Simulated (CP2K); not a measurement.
**B2H3SCl (SMILES SBBCl): GFN2-xTB**

What is the energy difference between two shapes of B2H3SCl at GFN2-xTB? 

Program for the calculation: CP2K 2026.2.

## Step 1: The structure to begin with

The species is B2H3SCl (7 atoms), meant as a singlet with charge 0. As SMILES, `SBBCl`. The shape is that of a GFN2-xTB optimisation. This is one conformer, not always the lowest.

Bond lengths: S1–B2 1.766 Å, B2–B3 1.655 Å, B3–Cl4 1.707 Å, S1–H5 1.335 Å, B2–H6 1.174 Å, B3–H7 1.183 Å. Angles: S1–B2–B3 123.3°, B2–B3–Cl4 123.1°, S1–B2–H6 112.1°, B3–B2–H6 124.5°, B2–S1–H5 100.6°, B2–B3–H7 122.4°, Cl4–B3–H7 114.5°.

## Step 2: The energy at GFN2-xTB

mol.inp reads:

```
&GLOBAL
    PROJECT mol
    RUN_TYPE ENERGY
    PRINT_LEVEL MEDIUM
&END GLOBAL

&FORCE_EVAL
    METHOD QS
    &DFT
        &QS
            METHOD XTB
            EPS_DEFAULT 1.0E-10
            &XTB
                GFN_TYPE TBLITE
                &TBLITE
                    METHOD GFN2
                &END TBLITE
                CHECK_ATOMIC_CHARGES F
            &END XTB
        &END QS
        &POISSON
            PERIODIC NONE
            POISSON_SOLVER ANALYTIC
        &END POISSON
        &SCF
            SCF_GUESS ATOMIC
            EPS_SCF 1.0E-07
            MAX_SCF 150
            ADDED_MOS 8
            &DIAGONALIZATION
                ALGORITHM STANDARD
            &END DIAGONALIZATION
            &MIXING
                METHOD DIRECT_P_MIXING
                ALPHA 0.4
            &END MIXING
            &SMEAR ON
                METHOD FERMI_DIRAC
                ELECTRONIC_TEMPERATURE [K] 300
            &END SMEAR
        &END SCF
        &PRINT
            &MOMENTS
                PERIODIC F
                REFERENCE COM
                MAX_MOMENT 1
            &END MOMENTS
            &MO ON
                ENERGIES T
                OCCUPATION_NUMBERS T
                NDIGITS 6
                &EACH
                    QS_SCF 0
                &END EACH
                ADD_LAST NUMERIC
            &END MO
            &HIRSHFELD OFF
            &END HIRSHFELD
        &END PRINT
    &END DFT
    &SUBSYS
        &CELL
            ABC 15.2 15.7 15.1
            PERIODIC NONE
        &END CELL
        &COORD
            S     -1.419020     1.377040     0.056050
            B     -0.132470     0.363560     0.716130
            B      0.780870    -0.662980    -0.206850
            Cl     0.385170    -2.307390    -0.440450
            H     -1.394210     1.003420    -1.225070
            H      0.019300     0.535680     1.867600
            H      1.760340    -0.309340    -0.767400
        &END COORD
        &TOPOLOGY
            &CENTER_COORDINATES
            &END CENTER_COORDINATES
        &END TOPOLOGY
    &END SUBSYS
&END FORCE_EVAL
```

Launch:

```console
OMP_NUM_THREADS=1 cp2k.psmp mol.inp > mol.out
```

The log of the run:

```text
CP2K| version string:                                       CP2K version 2026.2
[...]
 GLOBAL| Method name                                                        CP2K
[...]
 GLOBAL| Run type                                                         ENERGY
[...]
                             - Atoms:                                          7
[...]
                             - Spherical basis functions:                     29
[...]
 Number of electrons:                                                         22
[...]
  *** SCF run converged in    20 steps ***
[...]
  Fermi energy:                                                -0.30191631042978
[...]
 TB_DIPOLE| Moment [Debye]          0.27008418       1.08983988      -0.45131361
 TB_DIPOLE| Derivative [a.u.]       0.00000000       0.00000000       0.00000000
[...]
 ENERGY| Total FORCE_EVAL ( QS ) energy [hartree]            -11.821440540397301
[...]
```

It took 0.82 s on 1 thread of Intel Xeon 6975P-C (Granite Rapids), shared host; peak memory 0.19 GiB.

## Step 3: The distorted shape at the same level

molecule.inp reads:

```
&GLOBAL
   PROJECT_NAME molecule
   RUN_TYPE ENERGY
   PRINT_LEVEL MEDIUM
&END GLOBAL
&FORCE_EVAL
   METHOD QUICKSTEP
   &DFT
      CHARGE 0
      MULTIPLICITY 1
      &QS
         METHOD XTB
         EPS_DEFAULT 1.0E-10
         &XTB
            GFN_TYPE TBLITE
            &TBLITE
               METHOD GFN2
            &END TBLITE
            CHECK_ATOMIC_CHARGES F
         &END XTB
      &END QS
      &POISSON
         PERIODIC NONE
         POISSON_SOLVER ANALYTIC
      &END POISSON
      &SCF
         SCF_GUESS ATOMIC
         EPS_SCF 1.0E-07
         MAX_SCF 150
         ADDED_MOS 8
         &DIAGONALIZATION
            ALGORITHM STANDARD
         &END DIAGONALIZATION
         &MIXING
            METHOD DIRECT_P_MIXING
            ALPHA 0.4
         &END MIXING
         &SMEAR ON
            METHOD FERMI_DIRAC
            ELECTRONIC_TEMPERATURE [K] 300
         &END SMEAR
      &END SCF
      &PRINT
         &MOMENTS
            PERIODIC F
            REFERENCE COM
            MAX_MOMENT 1
         &END MOMENTS
         &MO ON
            ENERGIES T
            OCCUPATION_NUMBERS T
            NDIGITS 6
            &EACH
               QS_SCF 0
            &END EACH
            ADD_LAST NUMERIC
         &END MO
         &HIRSHFELD OFF
         &END HIRSHFELD
      &END PRINT
   &END DFT
   &SUBSYS
      &CELL
         ABC [angstrom] 15.1 15.7 15.2
         PERIODIC NONE
      &END CELL
      &COORD
         S     -1.415976     1.333622     0.102312
         B     -0.227458     0.317955     0.803487
         B      0.904444    -0.608604    -0.157100
         Cl     0.493376    -2.400180    -0.406044
         H     -1.378314     0.923956    -1.252863
         H     -0.022448     0.498150     1.925365
         H      1.677343    -0.313761    -0.751831
      &END COORD
      &TOPOLOGY
         &CENTER_COORDINATES
         &END CENTER_COORDINATES
      &END TOPOLOGY
   &END SUBSYS
&END FORCE_EVAL
```

Launch:

```console
OMP_NUM_THREADS=1 cp2k.psmp molecule.inp > molecule.out
```

The log of the run:

```text
CP2K| version string:                                       CP2K version 2026.2
[...]
 GLOBAL| Method name                                                        CP2K
[...]
 GLOBAL| Run type                                                         ENERGY
[...]
                             - Atoms:                                          7
[...]
                             - Spherical basis functions:                     29
[...]
 Number of electrons:                                                         22
[...]
  *** SCF run converged in    21 steps ***
[...]
  Fermi energy:                                                -0.31582973935099
[...]
 TB_DIPOLE| Moment [Debye]          0.27404142       2.00203625      -0.30877537
 TB_DIPOLE| Derivative [a.u.]       0.00000000       0.00000000       0.00000000
[...]
 ENERGY| Total FORCE_EVAL ( QS ) energy [hartree]            -11.793251160660731
[...]
```

It took 0.82 s on 1 thread of Intel Xeon 6975P-C (Granite Rapids), shared host; peak memory 0.19 GiB.

## Step 4: Results

Level: GFN2-xTB.

```
                                                  quantity         value
                                 first shape: total energy  -11.82144 Eh
    first shape: dipole moment (from atomic charges alone)        1.21 D
                                  first shape: HOMO energy     -10.69 eV
                                  first shape: LUMO energy      -7.32 eV
                                first shape: HOMO–LUMO gap       3.37 eV
                             distorted shape: total energy  -11.79325 Eh
distorted shape: dipole moment (from atomic charges alone)        2.04 D
                              distorted shape: HOMO energy     -10.72 eV
                              distorted shape: LUMO energy      -7.70 eV
                            distorted shape: HOMO–LUMO gap       3.02 eV
                    energy change with the atoms displaced      0.767 eV
```

With the atoms displaced the energy rises by 0.77 eV (74.0 kJ/mol). The dipole (first shape) comes from point charges on the atoms alone, without atomic dipoles, so it is partial. The dipole (distorted shape) comes from point charges on the atoms alone, without atomic dipoles, so it is partial.
